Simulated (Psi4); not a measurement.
# TPSS/cc-pVTZ (sweep point 4) run of CH2Br2 (dibromomethane)

Aim: the vertical singlet–triplet gap of CH2Br2 (dibromomethane) at TPSS/cc-pVTZ (sweep point 4), from 2 runs. The job is set up through a Python script.

The calculation is run with Psi4 1.11.

4 further runs of the same task are left out: 4 set aside as unsound or not needed.

### 1 Starting point

CH2Br2 has 5 atoms, charge 0, and is taken as a singlet. As SMILES, `BrCBr`. The shape is that of a PBE0-D4/def2-TZVP optimisation.

Bond lengths: Br1–C2 1.922 Å, C2–Br3 1.922 Å, C2–H4 1.084 Å, C2–H5 1.084 Å. Angles: Br1–C2–Br3 113.8°, Br1–C2–H4 107.8°, Br1–C2–H5 107.8°, Br3–C2–H4 107.8°, Br3–C2–H5 107.8°, H4–C2–H5 112.1°.

### 2 A single-point energy at TPSS/cc-pVTZ (sweep point 4)

The input, job.py:

```python
import psi4

psi4.set_memory(1600000000)
psi4.set_num_threads(1)
psi4.set_output_file('run.log', False)

mol = psi4.geometry("""
0 1
Br    -0.582370    -0.873340     1.500320
C     -0.105050     0.124070    -0.071970
Br     1.613500    -0.344140    -0.794330
H     -0.075830     1.173320     0.198040
H     -0.850250    -0.079900    -0.832070
symmetry c1
""")

psi4.set_options({
    'basis': 'cc-pVTZ',
    'reference': 'rks',
    'puream': True,
    'scf_type': 'pk',
    'dft_radial_points': 50,
    'dft_spherical_points': 194,
})

energy_value = psi4.energy("tpss", molecule=mol)
print(f'total energy {energy_value:.8f} hartree = {energy_value * 27.211386:.5f} eV')
```

On the command line:

```
$ python job.py
```

run.log:

```text
[...]
  Running in c1 symmetry.
[...]
  Nuclear repulsion =  353.005280586444883
[...]
  Multiplicity = 1
[...]
  Nalpha       = 39
  Nbeta        = 39
[...]
    Number of basis functions: 144
[...]
   @RKS iter   1: -5186.97587634219326   -2.29030e+00   1.17639e-02 ADIIS/DIIS
[...]
   @RKS iter   9: -5187.55510764141854   -3.79723e-08   3.16982e-07 DIIS
[...]
    Orbital Energies [Eh]
    ---------------------
    Doubly Occupied:
       1A   -481.749702     2A   -481.749694     3A    -61.967071
       4A    -61.967061     5A    -55.799873     6A    -55.799864
       7A    -55.795639     8A    -55.795631     9A    -55.795465
      10A    -55.795456    11A    -10.102138    12A     -8.491492
      13A     -8.491483    14A     -6.336314    15A     -6.336305
      16A     -6.323242    17A     -6.323233    18A     -6.322689
      19A     -6.322680    20A     -2.503343    21A     -2.503317
      22A     -2.500181    23A     -2.500157    24A     -2.499800
      25A     -2.499789    26A     -2.490011    27A     -2.490002
      28A     -2.489982    29A     -2.489972    30A     -0.798473
      31A     -0.724759    32A     -0.613079    33A     -0.450209
      34A     -0.403925    35A     -0.386204    36A     -0.277814
[...]
  @RKS Final Energy: -5187.55510764141854
   => Energetics <=
    Nuclear Repulsion Energy =            353.0052805864448828
    One-Electron Energy =               -7920.0475168842212952
    Two-Electron Energy =                2568.0714480597584952
    DFT Exchange-Correlation Energy =    -188.5843194034013095
    Empirical Dispersion Energy =           0.0000000000000000
    VV10 Nonlocal Energy =                  0.0000000000000000
    Total Energy =                      -5187.5551076414185445
[...]
 Multipole Moments:
 ------------------------------------------------------------------------------------
     Multipole            Electronic (a.u.)      Nuclear  (a.u.)        Total (a.u.)
 ------------------------------------------------------------------------------------
 L = 1.  Multiply by 2.5417464519 to convert [e a0] to [Debye]
 Dipole X            :          2.3052521           -2.6558432           -0.3505911
 Dipole Y            :         -2.7217634            3.1358289            0.4140655
 Dipole Z            :          1.5782238           -1.8184034           -0.2401796
 Magnitude           :                                                    0.5933385
[...]
```

Standard output:

```text
total energy -5187.55510764 hartree = -141160.56443 eV
```

Run time: 3.7 min. Hardware: 1 thread of Intel Xeon at 2.70GHz, shared host; peak memory 1.9 GiB.

### 3 The triplet, same level

The input, run.py:

```python
import psi4

psi4.set_memory('1600 MB')
psi4.set_num_threads(1)
psi4.core.set_output_file('output.dat', False)

geom = psi4.geometry("""
0 3
Br    -0.582370    -0.873340     1.500320
C     -0.105050     0.124070    -0.071970
Br     1.613500    -0.344140    -0.794330
H     -0.075830     1.173320     0.198040
H     -0.850250    -0.079900    -0.832070
symmetry c1
""")

psi4.set_options({
    'basis': 'cc-pVTZ',
    'reference': 'uks',
    'puream': True,
    'scf_type': 'pk',
    'dft_radial_points': 50,
    'dft_spherical_points': 194,
    'maxiter': 100,
})

e_tot, wfn = psi4.energy("tpss", molecule=geom, return_wfn=True)
print(f'tpss energy: {e_tot:.10f} Eh')
```

On the command line:

```
$ python run.py
```

output.dat:

```text
[...]
  Running in c1 symmetry.
[...]
  Nuclear repulsion =  353.005280586444883
[...]
  Multiplicity = 3
[...]
  Nalpha       = 40
  Nbeta        = 38
[...]
    Number of basis functions: 144
[...]
   @UKS iter   1: -5186.73085773715775   -2.04528e+00   1.19071e-02 ADIIS/DIIS
[...]
   @UKS iter  11: -5187.37502117686108   -5.04588e-08   5.40372e-07 DIIS
[...]
   @S^2 Observed:                2.003844375E+00
[...]
    Orbital Energies [Eh]
    ---------------------
    Alpha Occupied:
       1A   -481.774436     2A   -481.774428     3A    -61.990321
       4A    -61.990311     5A    -55.822990     6A    -55.822983
       7A    -55.820872     8A    -55.820864     9A    -55.818336
      10A    -55.818328    11A    -10.037647    12A     -8.515546
      13A     -8.515538    14A     -6.357905    15A     -6.357899
      16A     -6.352340    17A     -6.352331    18A     -6.344663
      19A     -6.344655    20A     -2.526884    21A     -2.526856
      22A     -2.526464    23A     -2.526447    24A     -2.520595
      25A     -2.520586    26A     -2.516442    27A     -2.516433
      28A     -2.515381    29A     -2.515372    30A     -0.807427
      31A     -0.749256    32A     -0.613541    33A     -0.433104
      34A     -0.412771    35A     -0.388805    36A     -0.308789
[...]
  @UKS Final Energy: -5187.37502117686108
   => Energetics <=
    Nuclear Repulsion Energy =            353.0052805864448828
    One-Electron Energy =               -7918.6548207457699391
    Two-Electron Energy =                2566.8663477189202240
    DFT Exchange-Correlation Energy =    -188.5918287364562218
    Empirical Dispersion Energy =           0.0000000000000000
    VV10 Nonlocal Energy =                  0.0000000000000000
    Total Energy =                      -5187.3750211768610825
[...]
 Multipole Moments:
 ------------------------------------------------------------------------------------
     Multipole            Electronic (a.u.)      Nuclear  (a.u.)        Total (a.u.)
 ------------------------------------------------------------------------------------
 L = 1.  Multiply by 2.5417464519 to convert [e a0] to [Debye]
 Dipole X            :          2.3797986           -2.6558432           -0.2760446
 Dipole Y            :         -2.8100141            3.1358289            0.3258148
 Dipole Z            :          1.6295453           -1.8184034           -0.1888581
 Magnitude           :                                                    0.4669296
[...]
```

On the terminal:

```text
tpss energy: -5187.3750211769 Eh
```

Wall time 3.9 min (1 thread of Intel Xeon at 2.70GHz, shared host); peak memory 1.9 GiB.

### 4 Summary of results

Level: TPSS/cc-pVTZ (sweep point 4).

| quantity | value |
| --- | --- |
| singlet: total energy | -5187.55511 Eh |
| singlet: dipole moment | 1.51 D |
| singlet: HOMO energy | -7.02 eV |
| singlet: LUMO energy | -1.87 eV |
| singlet: HOMO–LUMO gap | 5.15 eV |
| triplet: total energy | -5187.37502 Eh |
| triplet: dipole moment | 1.19 D |
| triplet: HOMO energy (highest over α and β) | -2.34 eV |
| triplet: ⟨S²⟩ | 2.004 |
| vertical energy of the triplet above the singlet | 4.900 eV |

**Reading.** At this shape the triplet lies 4.90 eV (473 kJ/mol) above the singlet.
